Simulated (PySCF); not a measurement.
# MoCl₄ (triplet): EPR parameters

What do calculations give for the EPR parameters of MoCl₄ (triplet) (`[Cl][Mo]([Cl])([Cl])[Cl]`)?

Computed with PySCF 2.14.0 and routines of our own; the level stands in each step. Atoms count from 0.

## 1. The system as given

5 atoms, charge 0, multiplicity 3; geometry from: GFN2-xTB.

## 2. Optimising the geometry at PBE0-D3(BJ)/def2-SVP

What the job is given:

```
{"job": {"xc": "PBE0", "basis": "def2-SVP", "d3": "d3bj", "grid": 1, "maxiter": 30, "shake": 0.03, "kind": "geom"}, "charge": 0, "multiplicity": 3}
Mo     0.082250    -0.081990     0.023740
Cl    -0.000520    -0.030910     2.241720
Cl     2.061700     0.011570    -0.777000
Cl    -0.977740     1.808120    -0.753230
Cl    -1.090830    -1.817270    -0.797350
```

Started as:

```
> OMP_NUM_THREADS=1 python heavy_run.py task.json out
```

The driver reads the jobs from task.json and runs them one after another.

The program printed:

```text
step   0  E = -1907.99176070  max force = 0.050183
step   1  E = -1907.99721045  max force = 0.005028
step   2  E = -1907.99742953  max force = 0.001183
step   3  E = -1907.99757044  max force = 0.001843
step   4  E = -1907.99757678  max force = 0.001014
step   5  E = -1907.99757517  max force = 0.000873
step   6  E = -1907.99758218  max force = 0.000732
step   7  E = -1907.99758731  max force = 0.000402
optimisation converged
```

Run time: 1.8 min. Hardware: 1 thread of Arm Neoverse V2, shared host; peak memory 0.48 GiB.

Along the way:

| step | energy from step 0 (eV) | largest force component (eV/Å) |
| --- | --- | --- |
| 0 | 0.0000 | 2.5805 |
| 1 | -0.1483 | 0.2586 |
| 2 | -0.1543 | 0.0608 |
| 3 | -0.1581 | 0.0948 |
| 4 | -0.1583 | 0.0521 |
| 5 | -0.1582 | 0.0449 |
| 6 | -0.1584 | 0.0376 |
| 7 | -0.1586 | 0.0207 |

Close pairs (by a distance rule), those that changed most:

```csv
bond,before (Å),after (Å),change (Å)
Mo0–Cl2,2.137,2.239,+0.102
Mo0–Cl3,2.302,2.242,-0.060
Mo0–Cl1,2.220,2.245,+0.025
Mo0–Cl4,2.250,2.241,-0.009
```

The next job starts from the end point, and lists it.

| at the end point | value |
| --- | --- |
| point group (found at 0.08 Å tolerance) | Td |
| rotational constants (GHz, main isotopes) | 1.095, 1.073, 1.067 |
| dipole moment (D) | 0.09 |
| ⟨S²⟩ | 2.011 |

## 3. EPR parameters: PBE0/pcH-1 Mo:dyall-v2z Cl:us-pcH-1, spin–orbit

What the job is given:

```
{"job": {"kind": "hepr", "xc": "PBE0", "basis": {"default": "pcH-1", "Mo": "dyall-v2z", "Cl": "us-pcH-1"}, "rel": "so"}, "charge": 0, "multiplicity": 3}
Mo     0.006357    -0.018010     0.009286
Cl    -0.110436    -0.046382     2.251563
Cl     2.150513    -0.034378    -0.636674
Cl    -0.977148     1.814484    -0.828401
Cl    -0.994427    -1.826195    -0.857893
```

Method: PBE0/pcH-1 Mo:dyall-v2z Cl:us-pcH-1 EPR parameters from three collinear SCF solutions, X2C with spin-orbit coupling, screened-nuclear two-electron part, Gaussian nuclei, gas phase.

The program printed:

```text
spin-free SCF
start: lowest of 5 solutions in x2c-SVPall, at 0.0000 0.0000 0.0000 0.0000 0.0000 Eh above it
final grid: 61392 points
cycle   1  E = -5894.2792207170  dE = -7.934e-01  |g| = 1.221e+00  |ddm| = 6.714e-01
cycle   2  E = -5894.2752679846  dE =  3.953e-03  |g| = 1.488e-01  |ddm| = 1.215e-01
cycle   3  E = -5894.2307570000  dE =  4.451e-02  |g| = 3.661e-01  |ddm| = 3.247e-01
cycle   4  E = -5894.2794654384  dE = -4.871e-02  |g| = 5.401e-02  |ddm| = 2.760e-01
cycle   5  E = -5894.2807565407  dE = -1.291e-03  |g| = 3.523e-03  |ddm| = 4.081e-02
cycle   6  E = -5894.2807613508  dE = -4.810e-06  |g| = 8.409e-04  |ddm| = 2.114e-03
cycle   7  E = -5894.2807616165  dE = -2.657e-07  |g| = 1.850e-04  |ddm| = 6.992e-04
cycle   8  E = -5894.2807616331  dE = -1.665e-08  |g| = 8.080e-05  |ddm| = 1.825e-04
cycle   9  E = -5894.2807616386  dE = -5.484e-09  |g| = 1.500e-05  |ddm| = 1.200e-04
converged SCF energy = -5894.2807616386
two-component SCF, magnetisation along principal axis 1
cycle   1  E = -5894.0621304057  dE = -5.894e+03  |FDS-SDF| = 4.836e+01
cycle   2  E = -5894.5442358283  dE = -4.821e-01  |FDS-SDF| = 1.796e-01
cycle   3  E = -5894.5445559909  dE = -3.202e-04  |FDS-SDF| = 7.740e-03
cycle   4  E = -5894.5446144944  dE = -5.850e-05  |FDS-SDF| = 5.583e-03
cycle   5  E = -5894.5446344694  dE = -1.998e-05  |FDS-SDF| = 4.371e-03
cycle   6  E = -5894.5446589047  dE = -2.444e-05  |FDS-SDF| = 2.959e-03
cycle   7  E = -5894.5446796562  dE = -2.075e-05  |FDS-SDF| = 1.139e-03
cycle   8  E = -5894.5446855558  dE = -5.900e-06  |FDS-SDF| = 4.437e-04
cycle   9  E = -5894.5446864102  dE = -8.544e-07  |FDS-SDF| = 1.770e-04
cycle  10  E = -5894.5446864931  dE = -8.294e-08  |FDS-SDF| = 1.084e-04
cycle  11  E = -5894.5446865404  dE = -4.721e-08  |FDS-SDF| = 7.649e-05
cycle  12  E = -5894.5446865595  dE = -1.918e-08  |FDS-SDF| = 3.493e-05
converged, E = -5894.5446865595
two-component SCF, magnetisation along principal axis 2
cycle   1  E = -5894.0621304056  dE = -5.894e+03  |FDS-SDF| = 4.836e+01
cycle   2  E = -5894.5442359743  dE = -4.821e-01  |FDS-SDF| = 1.796e-01
cycle   3  E = -5894.5445560957  dE = -3.201e-04  |FDS-SDF| = 7.738e-03
cycle   4  E = -5894.5446145023  dE = -5.841e-05  |FDS-SDF| = 5.581e-03
cycle   5  E = -5894.5446344184  dE = -1.992e-05  |FDS-SDF| = 4.368e-03
cycle   6  E = -5894.5446587644  dE = -2.435e-05  |FDS-SDF| = 2.955e-03
cycle   7  E = -5894.5446793952  dE = -2.063e-05  |FDS-SDF| = 1.136e-03
cycle   8  E = -5894.5446852629  dE = -5.868e-06  |FDS-SDF| = 4.453e-04
cycle   9  E = -5894.5446861286  dE = -8.657e-07  |FDS-SDF| = 1.795e-04
cycle  10  E = -5894.5446862161  dE = -8.742e-08  |FDS-SDF| = 1.104e-04
cycle  11  E = -5894.5446862675  dE = -5.148e-08  |FDS-SDF| = 7.600e-05
cycle  12  E = -5894.5446862864  dE = -1.888e-08  |FDS-SDF| = 3.560e-05
converged, E = -5894.5446862864
two-component SCF, magnetisation along principal axis 3
cycle   1  E = -5894.0621304056  dE = -5.894e+03  |FDS-SDF| = 4.836e+01
cycle   2  E = -5894.5442359981  dE = -4.821e-01  |FDS-SDF| = 1.796e-01
cycle   3  E = -5894.5445561017  dE = -3.201e-04  |FDS-SDF| = 7.738e-03
cycle   4  E = -5894.5446144936  dE = -5.839e-05  |FDS-SDF| = 5.581e-03
cycle   5  E = -5894.5446344078  dE = -1.991e-05  |FDS-SDF| = 4.368e-03
cycle   6  E = -5894.5446587550  dE = -2.435e-05  |FDS-SDF| = 2.955e-03
cycle   7  E = -5894.5446794077  dE = -2.065e-05  |FDS-SDF| = 1.138e-03
cycle   8  E = -5894.5446853194  dE = -5.912e-06  |FDS-SDF| = 4.496e-04
cycle   9  E = -5894.5446862119  dE = -8.925e-07  |FDS-SDF| = 1.838e-04
cycle  10  E = -5894.5446863059  dE = -9.404e-08  |FDS-SDF| = 1.139e-04
cycle  11  E = -5894.5446863627  dE = -5.671e-08  |FDS-SDF| = 7.711e-05
cycle  12  E = -5894.5446863823  dE = -1.961e-08  |FDS-SDF| = 3.636e-05
converged, E = -5894.5446863823

g tensor 1.92789 1.92966 1.92979   isotropic 1.92911

Hyperfine (MHz)
atom isotope      a_iso        A1        A2        A3
  0   95Mo      106.72     104.77     106.07     109.33
  1   35Cl        2.50     -15.12      11.08      11.55
  2   35Cl        2.59     -15.80      11.30      12.25
  3   35Cl        2.55     -15.53      10.97      12.23
  4   35Cl        2.57     -15.65      11.10      12.27

Field gradients (au) and densities at the nuclei (bohr^-3)
atom        Vxx        Vyy        Vzz        centre      nuclear mean
  0 Mo     0.0127     0.0157    -0.0284      89397.443      87977.578
  1 Cl    -0.7037    -0.7290     1.4327       3552.159       3548.082
  2 Cl    -0.7107    -0.7553     1.4660       3552.163       3548.085
  3 Cl    -0.6962    -0.7583     1.4545       3552.161       3548.083
  4 Cl    -0.7013    -0.7603     1.4615       3552.162       3548.084
without picture change
  0 Mo                          -0.0289                    173374.133
```

It took 8.7 min on 1 thread of Arm Neoverse V2, shared host; peak memory 1.3 GiB.

In short:

```csv
quantity,value
g(iso),1.9291
```

Mulliken spin populations:

```
atom  value (e)
 Mo0       1.73
 Cl1       0.06
 Cl2       0.07
 Cl3       0.07
 Cl4       0.07
```

Orbitals, density, ELF and potential are computed afterwards from the orbital file.

ELF in a plane through or near 3 of the atoms.

Values, 10 rows by 14 columns:
```
0.00 0.00 0.00 0.00 0.00 0.00 0.00 0.00 0.00 0.00 0.00 0.00 0.00 0.00
0.00 0.00 0.00 0.04 0.20 0.39 0.41 0.17 0.01 0.00 0.00 0.00 0.00 0.00
0.00 0.00 0.02 0.35 0.81 0.78 0.88 0.63 0.04 0.01 0.03 0.01 0.00 0.00
0.00 0.00 0.05 0.56 0.88 0.26 0.56 0.44 0.09 0.53 0.74 0.51 0.10 0.00
0.00 0.00 0.01 0.22 0.55 0.53 0.30 0.74 0.27 0.78 0.19 0.85 0.33 0.01
0.00 0.00 0.00 0.01 0.05 0.07 0.61 0.39 0.34 0.81 0.66 0.85 0.32 0.01
0.00 0.00 0.00 0.10 0.41 0.51 0.37 0.13 0.04 0.36 0.63 0.42 0.08 0.00
0.00 0.00 0.00 0.05 0.35 0.56 0.58 0.32 0.04 0.00 0.01 0.00 0.00 0.00
0.00 0.00 0.00 0.00 0.06 0.15 0.17 0.08 0.01 0.00 0.00 0.00 0.00 0.00
0.00 0.00 0.00 0.00 0.00 0.00 0.00 0.00 0.00 0.00 0.00 0.00 0.00 0.00
```
The map spans 9.6 Å across and 9.1 Å up, centred on the molecule. Atoms in the plane (x, y in Å): Mo0 (0.0, 0.0), Cl1 (2.2, 0.3), Cl3 (-1.1, 1.9).

On the surface of density 0.002 e/bohr³ the electrostatic potential runs from -0.02 V near Cl2 to 1.75 V near Mo0.

The spin density lies nearest to Mo0 75 %; 4 Cl atoms about 6 % each.

## 4. EPR parameters: PBE0/pcH-1 Mo:dyall-v2z Cl:us-pcH-1, spin-free

What the job is given:

```
{"job": {"kind": "hepr", "xc": "PBE0", "basis": {"default": "pcH-1", "Mo": "dyall-v2z", "Cl": "us-pcH-1"}, "rel": "sf"}, "charge": 0, "multiplicity": 3}
Mo     0.006357    -0.018010     0.009286
Cl    -0.110436    -0.046382     2.251563
Cl     2.150513    -0.034378    -0.636674
Cl    -0.977148     1.814484    -0.828401
Cl    -0.994427    -1.826195    -0.857893
```

Level: PBE0/pcH-1 Mo:dyall-v2z Cl:us-pcH-1 EPR parameters from three collinear SCF solutions, X2C without spin-orbit coupling, Gaussian nuclei, gas phase.

The program printed:

```text
spin-free SCF
start: lowest of 5 solutions in x2c-SVPall, at 0.0000 0.0000 0.0000 0.0000 0.0000 Eh above it
final grid: 61392 points
cycle   1  E = -5894.2792207170  dE = -7.934e-01  |g| = 1.221e+00  |ddm| = 6.714e-01
cycle   2  E = -5894.2752679846  dE =  3.953e-03  |g| = 1.488e-01  |ddm| = 1.215e-01
cycle   3  E = -5894.2307570000  dE =  4.451e-02  |g| = 3.661e-01  |ddm| = 3.247e-01
cycle   4  E = -5894.2794654384  dE = -4.871e-02  |g| = 5.401e-02  |ddm| = 2.760e-01
cycle   5  E = -5894.2807565407  dE = -1.291e-03  |g| = 3.523e-03  |ddm| = 4.081e-02
cycle   6  E = -5894.2807613508  dE = -4.810e-06  |g| = 8.409e-04  |ddm| = 2.114e-03
cycle   7  E = -5894.2807616165  dE = -2.657e-07  |g| = 1.850e-04  |ddm| = 6.992e-04
cycle   8  E = -5894.2807616331  dE = -1.665e-08  |g| = 8.080e-05  |ddm| = 1.825e-04
cycle   9  E = -5894.2807616386  dE = -5.484e-09  |g| = 1.500e-05  |ddm| = 1.200e-04
converged SCF energy = -5894.2807616386
two-component SCF, magnetisation along principal axis 1
cycle   1  E = -5894.2807616391  dE = -5.894e+03  |FDS-SDF| = 2.121e-05
cycle   2  E = -5894.2807616395  dE = -3.247e-10  |FDS-SDF| = 1.689e-05
converged, E = -5894.2807616395
two-component SCF, magnetisation along principal axis 2
cycle   1  E = -5894.2807616390  dE = -5.894e+03  |FDS-SDF| = 2.121e-05
cycle   2  E = -5894.2807616393  dE = -3.056e-10  |FDS-SDF| = 1.689e-05
converged, E = -5894.2807616393
two-component SCF, magnetisation along principal axis 3
cycle   1  E = -5894.2807616392  dE = -5.894e+03  |FDS-SDF| = 2.121e-05
cycle   2  E = -5894.2807616395  dE = -2.992e-10  |FDS-SDF| = 1.689e-05
converged, E = -5894.2807616395

g tensor 2.00243 2.00243 2.00244   isotropic 2.00243

Hyperfine (MHz)
atom isotope      a_iso        A1        A2        A3
  0   95Mo       85.79      84.26      85.35      87.77
  1   35Cl        1.10     -13.75       8.23       8.82
  2   35Cl        1.09     -14.51       8.29       9.48
  3   35Cl        1.10     -14.21       7.97       9.53
  4   35Cl        1.10     -14.35       8.09       9.55

Field gradients (au) and densities at the nuclei (bohr^-3)
atom        Vxx        Vyy        Vzz        centre      nuclear mean
  0 Mo     0.0126     0.0159    -0.0285      89377.851      87957.964
  1 Cl    -0.7048    -0.7303     1.4351       3552.173       3548.095
  2 Cl    -0.7119    -0.7567     1.4686       3552.176       3548.098
  3 Cl    -0.6973    -0.7597     1.4570       3552.175       3548.097
  4 Cl    -0.7024    -0.7617     1.4641       3552.175       3548.097
without picture change
  0 Mo                          -0.0290                    173376.973
```

It took 3.2 min on 1 thread of Arm Neoverse V2, shared host; peak memory 1.2 GiB.

Key values:

| quantity | value |
| --- | --- |
| g(iso) | 2.0024 |

## 5. Results

| quantity | value |
| --- | --- |
| rotational constants (main isotopes) | 1.09, 1.07, 1.07 GHz |
| g(iso) (step 3, PBE0/pcH-1 Mo:dyall-v2z Cl:us-pcH-1, spin–orbit) | 1.9291 |
| a(iso) (step 3, PBE0/pcH-1 Mo:dyall-v2z Cl:us-pcH-1, spin–orbit) | 95Mo Mo0 106.7, 35Cl Cl2 2.6, 35Cl Cl4 2.6 MHz |
| surface potential, least and greatest | -0.02 V and 1.75 V |
| g(iso) (step 4, PBE0/pcH-1 Mo:dyall-v2z Cl:us-pcH-1, spin-free) | 2.0024 |
| a(iso) (step 4, PBE0/pcH-1 Mo:dyall-v2z Cl:us-pcH-1, spin-free) | 95Mo Mo0 85.8, 35Cl Cl1 1.1, 35Cl Cl3 1.1 MHz |

The start was shaken at random, so part of the energy gained undoes that. Relaxing lowered the energy by 0.159 eV in 7 steps; the close pair that moved most is Mo0–Cl2, from 2.137 to 2.239 Å. Without spin-orbit coupling g stays near the free electron's, so those rows hold no g shift.
